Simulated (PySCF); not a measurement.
# CH3FO2Si (SMILES O=C(O)[SiH2]F) at TPSSh/6-31+G(d) (spherical functions)

Aim: the vertical ionisation energy of CH3FO2Si at TPSSh/6-31+G* (spherical functions), from 2 runs. Input form: a Python script.

The calculation is run with PySCF 2.14.0.

## Step 1: The molecule

CH3FO2Si: 8 atoms, total charge 0, spin state singlet. SMILES: `O=C(O)[SiH2]F`. Geometry: relaxed at GFN2-xTB. This is one conformer, not always the lowest.

Bond lengths: O1–C2 1.204 Å, C2–O3 1.336 Å, C2–Si4 1.921 Å, Si4–F5 1.608 Å, O3–H6 0.974 Å, Si4–H7 1.450 Å, Si4–H8 1.452 Å. Angles: O1–C2–O3 122.2°, O1–C2–Si4 127.1°, O3–C2–Si4 110.7°, C2–Si4–F5 105.3°, C2–O3–H6 111.6°, C2–Si4–H7 110.8°, C2–Si4–H8 109.6°, F5–Si4–H7 106.1°, F5–Si4–H8 105.5°, H7–Si4–H8 118.5°.

## Step 2: A single-point energy at TPSSh/6-31+G(d) (spherical functions)

The input, job.py:

```python
from pyscf import gto, dft

mol = gto.M(
    atom='''
O     -2.829392     0.242168     2.309075
C     -0.799524     0.437018     1.299036
O      1.166868     1.544416     2.431775
Si     0.117201    -0.727204    -2.015809
F      2.144953    -2.942776    -1.556473
H      0.743324     2.098900     4.134116
H     -2.022366    -1.903446    -3.258814
H      1.478937     1.250923    -3.342888
''',
    max_memory=1860,
    basis='6-31+g*',
    verbose=3,
    unit='bohr',
)

mf = dft.RKS(mol)
mf.xc = 'tpssh'
mf.grids.level = 4
mf.conv_tol = 1e-10
mf.kernel()
if not mf.converged:
    mf = mf.newton().run(mf.mo_coeff, mf.mo_occ)

energy = mf.e_tot
print('E = %.10f Eh' % energy)
```

On the command line:

```bash
OMP_NUM_THREADS=1 python job.py
```

What it wrote:

```text
converged SCF energy = -579.754175442093
E = -579.7541754421 Eh
```

Wall time 37 s (1 thread of Arm Neoverse V1, shared host); peak memory 0.53 GiB.

## Step 3: The doublet cation at the same level

The input, run.py:

```python
from pyscf import gto, dft

mol = gto.Mole()
mol.atom = '''
O     -2.829392     0.242168     2.309075
C     -0.799524     0.437018     1.299036
O      1.166868     1.544416     2.431775
Si     0.117201    -0.727204    -2.015809
F      2.144953    -2.942776    -1.556473
H      0.743324     2.098900     4.134116
H     -2.022366    -1.903446    -3.258814
H      1.478937     1.250923    -3.342888
'''
mol.unit = 'bohr'
mol.basis = '6-31+g*'
mol.max_memory = 1860
mol.charge = 1
mol.spin = 1
mol.verbose = 3
mol.build()

mf = dft.UKS(mol)
mf.xc = 'tpssh'
mf.grids.level = 4
mf.conv_tol = 1e-10
mf.kernel()
if not mf.converged:
    mf = mf.newton().run(mf.mo_coeff, mf.mo_occ)

e_final = mf.e_tot
print(f'total energy: {e_final:.8f} hartree')
```

On the command line:

```bash
OMP_NUM_THREADS=1 python run.py
```

What it wrote:

```text
WARN: HOMO -0.331870752670382 >= LUMO -0.331870752670381

converged SCF energy = -579.3732735711  <S^2> = 0.75534105  2S+1 = 2.0053339
total energy: -579.37327357 hartree
```

Wall time 88 s (1 thread of Arm Neoverse V1, shared host); peak memory 0.56 GiB.

## Step 4: What came out

At TPSSh/6-31+G* (spherical functions):

```
                                          quantity          value
                    singlet CH3FO2Si: total energy  -579.75418 Eh
                   singlet CH3FO2Si: dipole moment         1.63 D
                     singlet CH3FO2Si: HOMO energy       -7.33 eV
                     singlet CH3FO2Si: LUMO energy       -1.90 eV
                   singlet CH3FO2Si: HOMO–LUMO gap        5.43 eV
                      doublet cation: total energy  -579.37327 Eh
doublet cation: HOMO energy (highest over α and β)      -15.02 eV
 doublet cation: LUMO energy (lowest over α and β)      -13.36 eV
                              doublet cation: ⟨S²⟩          0.755
vertical ionisation energy (to the doublet cation)      10.365 eV
```

Removing an electron at fixed nuclei costs 10.36 eV (1000 kJ/mol). The negative HOMO energy of the first species, 7.33 eV, lies 3.03 eV below that difference.
